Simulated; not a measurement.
# NbCd: a trial structure relaxed, part 2 of 2

Where does NbCd go from the start given, CoSn type (P6/mmm, No. 191)?

DFT PBE, scalar-relativistic, plane waves, PAW. The steps go on from the part before.

**4. Full relaxation**

input.yaml reads:

```yaml
crystal:
  lattice:
    - [5.6200324927, 0.0, 0.0]
    - [-2.8100162464, 4.8670909088, 0.0]
    - [0.0, 0.0, 5.1757157915]
  atoms:
    - { symbol: Nb, position: [0.5, 0.0, 0.0] }
    - { symbol: Nb, position: [0.5, 0.5, 0.0] }
    - { symbol: Nb, position: [0.0, 0.5, 0.0] }
    - { symbol: Cd, position: [0.0, 0.0, 0.0] }
    - { symbol: Cd, position: [0.3333333333, 0.6666666667, 0.5] }
    - { symbol: Cd, position: [0.6666666667, 0.3333333333, 0.5] }
basis:
  ecutwfc: 420
kpoints:
  mp_grid: { grid: [12, 12, 8] }
hamiltonian:
  xc: pbe
scf:
  occupations: { method: gaussian, width: 0.1 }
output:
  forces: true
  stress: true
  eigenvalues: true
  write_density: true
  write_potential: true
  elf: true
  volumetric_format: npy
relax:
  adjacent_minimum: "off"
  f_tol: 0.01
  max_steps: 80
  cell: { stress_tol: 0.05 }
```

On the command line:

```console
$ dft run input.yaml --threads 1 --pin off --max-ram 2560MiB --backend cpu --events-out ev --progress --plain --runs-dir out
```

The log of the run, shortened:

```text
Warning: RAYON_NUM_THREADS=1 ignored (pool sized by the plan → 1); use --threads N
[...]
Pseudopotentials: kind: paw
Pseudopotential: Nb, paw, valence charge 13, recommended cutoff 420 eV (normal), Nb.paw
Pseudopotential: Cd, paw, valence charge 20, recommended cutoff 420 eV (normal), Cd.paw
Functional definition: PBE
[...]
Crystal: 6 atoms, lattice volume = 141.572 Å³
Basis set: ecut = 420 eV, 2777 PW (Γ), exchange–correlation on 80×80×72 points (8 copies of the dense FFT grid, shifted against one another)
Bands: 60, of which v1, the nominal top of the filled ones, is band 50 counted from 1 (49 counted from 0)
Symmetry: 24 space group operations
Space group: P6/mmm (ITA 191), of the structure as read, at distance tolerance 5.2e-5 Å
k-points: 95 of 1152
[...]
SCF iter   1: F=—  HF=-38417.112256 eV  |F-HF|=—  |Δ(HF+E_count)|=         —  Δρ=7.84e-3  dr2=1.37e-1  ethr=1.77e-3  ⟨swp⟩=6.0  Hψ=18472  notcnv=0  defer=1
[...]
--- Band table (eV; the first three rows and the last of 95) ---
[...]
--- Relaxed structure (3 steps of the walk, 2 accepted, 1 SCFs on fresh bases) ---
  F+E_penalty+E_count = -38417.08056961 eV   max|allowed force component| = 6.939e-17 eV/Å   (the final SCF, on the basis selected at the relaxed cell)
  cell:  # Å, volume = 141.7812 Å³
    - [5.622453317565597, 2.8879792550588487e-11, -8.653168660872016e-36]
    - [-2.811226658807809, 4.869187404589463, 4.3265843304745006e-36]
    - [-1.5938107739638273e-35, 0.0, 5.178885469995628]
  atoms:
    - { symbol: Nb, position: [0.49999999999999994, 1.2077476185591102e-83, 1.1709156134227462e-37] }
    - { symbol: Nb, position: [0.49999999999999994, 0.5, -3.613687841425371e-37] }
    - { symbol: Nb, position: [-2.2095161041105064e-72, 0.5, -1.1971602737236006e-36] }
    - { symbol: Cd, position: [-1.500490528440556e-35, -3.623856634658483e-36, -8.761678900439167e-37] }
    - { symbol: Cd, position: [0.33333333333333326, 0.6666666666666667, 0.49999999999999994] }
    - { symbol: Cd, position: [0.6666666666666666, 0.3333333333333333, 0.49999999999999994] }
```

Wall time 3.6 min (1 thread of Arm Neoverse V1, shared host); peak memory 0.78 GiB.

Step by step:

```csv
step,E - E(step 1) (eV/cell),largest force component (eV/Å),pressure (GPa),volume (Å³)
1,0.0000,0.0000,0.15,141.57
2,0.0002,0.0000,-0.16,142.08
3,-0.0001,0.0000,0.02,141.78
4,-0.0001,0.0000,0.02,141.78
```

Step 1 is the start. Step 4 repeats the geometry before it on a plane-wave basis chosen anew for that cell, so its energy need not be comparable with the rows above. Step 2 was tried and not accepted.

|  | before | after | change |
| --- | --- | --- | --- |
| a (Å) | 5.620 | 5.622 | 0.0 % |
| b (Å) | 5.620 | 5.622 | 0.0 % |
| c (Å) | 5.176 | 5.179 | +0.1 % |
| volume (Å³/atom) | 23.60 | 23.63 | +0.1 % |
| shortest distance (Å) | 2.810 | 2.811 | 0.0 % |
| space group (0.01 Å) | P6/mmm | P6/mmm | same |

The run keeps the 24 symmetry operations of the start, so it could not have lowered the symmetry.

Density in a lattice plane of the grid's cell (edges 5.62 and 5.62 Å, at 0.000 of the third edge), which holds Nb and Cd.

Ten even steps from '0' (0.26 e/Å³) to '9' (26.56 e/Å³):
```
741000000111111000000247
210000000111100000000123
000000000000000000000010
000000000000000000000000
000000000000000000000000
000000000000000000000000
000000000000000000000000
111100000000111100000000
111100000001111100000011
111000000011111000000011
111000000111110000000111
100000000111100000000111
000000000000000000000000
000000000000000000000000
000000000000000000000000
000000000000000000000000
001000000000000000000000
232100000000111100000001
774200000011111100000014
974100000011111000000147
```
Columns run along the first of these edges and rows up along the second, over one cell in 24 and 20 even steps from the bottom left corner. Atoms in the plane (fractional): Nb at (0.50, 1.00), Nb at (0.50, 0.50), Nb at (1.00, 0.50), Cd at (1.00, 1.00).

ELF in the same plane.

Ten even steps from ' ' (0.12) to '@' (0.93):
```
%%**==::..::....++####====**##==........::==**%%
++--::..::::..::**##########==::..::....::==++++
::....::--::::::==******++--::::----....::::----
....::::--::::..::::::::::::::----::::..........
........::::::..........::::::........::........
..::----::....::----::..::------......::----::..
++**##**==::..::--::..--++**##**==....::--::..::
########++::..::::..==**########++::::::::::==**
==--**##++::....::==##**====**##++::::::::++####
  --####--..::::==####--  --####==::::..--####--
==####++::::::::++##**====**##==::....::++##**--
##**==::::::::::++########**==..::::..::++######
++::..::--::....==**##**++--..::--::..::==**##**
....::----::......------::..::----::....::----::
..........::........::::::..........::::::......
............::::----::::::::::::::..::::--::::..
::----::::....----::::--++******==::::::--::....
++++++==::....::..::==##########**::..::::..::--
%%%%**==::........==##**====####++....::..::==**
@@%%**--........--####--  --####--........--**%%
```
Columns run along the first of these edges and rows up along the second, over one cell in 24 and 20 even steps from the bottom left corner. Atoms in the plane (fractional): Nb at (0.50, 1.00), Nb at (0.50, 0.50), Nb at (1.00, 0.50), Cd at (1.00, 1.00).

Both are smooth fields of the valence electrons: close to the nuclei they are not physical.

The highest ELF values outside the cores: 0.49 between the atoms, 1.6 Å from Cd.

**5. Variant: ecutrho_ratio 12**

input.yaml reads:

```yaml
crystal:
  lattice:
    - [5.6224533176, 0.0, 0.0]
    - [-2.8112266588, 4.8691874046, 0.0]
    - [0.0, 0.0, 5.17888547]
  atoms:
    - { symbol: Nb, position: [0.5, 0.0, 0.0] }
    - { symbol: Nb, position: [0.5, 0.5, 0.0] }
    - { symbol: Nb, position: [0.0, 0.5, 0.0] }
    - { symbol: Cd, position: [0.0, 0.0, 0.0] }
    - { symbol: Cd, position: [0.3333333333, 0.6666666667, 0.5] }
    - { symbol: Cd, position: [0.6666666667, 0.3333333333, 0.5] }
basis:
  ecutwfc: 420
  ecutrho_ratio: 12
kpoints:
  mp_grid: { grid: [12, 12, 8] }
hamiltonian:
  xc: pbe
scf:
  occupations: { method: gaussian, width: 0.1 }
output:
  forces: true
  eigenvalues: true
  stress: true
```

On the command line:

```console
$ dft run input.yaml --threads 1 --pin off --max-ram 2560MiB --backend cpu --events-out ev --progress --plain --runs-dir out
```

The log of the run, shortened:

```text
Warning: RAYON_NUM_THREADS=1 ignored (pool sized by the plan → 1); use --threads N
[...]
Pseudopotentials: kind: paw
Pseudopotential: Nb, paw, valence charge 13, recommended cutoff 420 eV (normal), Nb.paw
Pseudopotential: Cd, paw, valence charge 20, recommended cutoff 420 eV (normal), Cd.paw
Functional definition: PBE
[...]
Crystal: 6 atoms, lattice volume = 141.781 Å³
Basis set: ecut = 420 eV, 2801 PW (Γ), exchange–correlation on 144×144×120 points (8 copies of the dense FFT grid, shifted against one another)
Bands: 60, of which v1, the nominal top of the filled ones, is band 50 counted from 1 (49 counted from 0)
Symmetry: 24 space group operations
Space group: P6/mmm (ITA 191), of the structure as read, at distance tolerance 5.2e-5 Å
k-points: 95 of 1152
[...]
SCF iter   1: F=—  HF=-38417.112692 eV  |F-HF|=—  |Δ(HF+E_count)|=         —  Δρ=7.84e-3  dr2=1.37e-1  ethr=1.77e-3  ⟨swp⟩=5.9  Hψ=18458  notcnv=0  defer=1
[...]
SCF iter   7: F=-38417.080570 eV  HF=-38417.080570 eV  |F-HF|=7.09e-9  |Δ(HF+E_count)|=   1.97e-7  Δρ=5.49e-6  dr2=3.15e-8  ethr=1.01e-10  ⟨swp⟩=9.0  Hψ=21549  notcnv=0
[...]
SCF converged after 7 iterations
Free energy (F): -38417.080570 eV
[...]
E sigma→0 (E₀):  -38417.068165 eV
Entropy (-TS):   -0.024810 eV (-4.135 meV/atom)
Fermi energy:    12.520173 eV
[...]
--- Forces (eV/Å), atoms counted from 1 ---
  atom   1  Nb     0.00000000    -0.00000000     0.00000000
  atom   2  Nb     0.00000000    -0.00000000     0.00000000
  atom   3  Nb    -0.00000000    -0.00000000     0.00000000
  atom   4  Cd    -0.00000000     0.00000000     0.00000000
  atom   5  Cd     0.00000000    -0.00000000     0.00000000
  atom   6  Cd     0.00000000     0.00000000     0.00000000
[...]
--- Stress (GPa, compression-positive) ---
        0.017843       0.000000       0.000000
        0.000000       0.017843       0.000000
        0.000000       0.000000       0.031270
  P = ⅓ Tr σ = 0.0223 GPa (0.223 kbar)
--- Band table (eV; the first three rows and the last of 95) ---
[...]
```

It took 46 s on 1 thread of Arm Neoverse V1, shared host; peak memory 0.97 GiB.

| run | ending | energy change | pressure (GPa) | gap (eV) | force (eV/Å) | cycles | time |
| --- | --- | --- | --- | --- | --- | --- | --- |
| step 4 | converged | 0 | 0.0 | 0.00 | 0.00 | - | 3.6 min |
| variant | converged | 0.0 meV/atom | 0.0 | 0.00 | 0.00 | 7 | 46 s |

Changing the numerical grids hardly moves the energy: 0.0 meV/atom.

**6. Results**

This closing draws on all 2 parts. Changes of volume or cell count from the first structure of part 1.

Formation energies count from the elements, computed with the same settings in runs not shown here.

```
                          quantity                                                                       value
                              cell  a = 5.622 Å, b = 5.622 Å, c = 5.179 Å, α = 90.00°, β = 90.00°, γ = 120.00°
                       space group                                                            P6/mmm (No. 191)
                            volume                                                               23.63 Å³/atom
                   gap on the mesh                                                                none (metal)
formation energy from the elements                                                              +0.524 eV/atom
```

**Reading.** The space group stayed P6/mmm, and from the first guess the volume went from 18.95 to 23.63 Å³/atom. The formation energy of +0.52 eV/atom is positive, so the elements lie lower than this structure; another structure of the compound can lie lower.
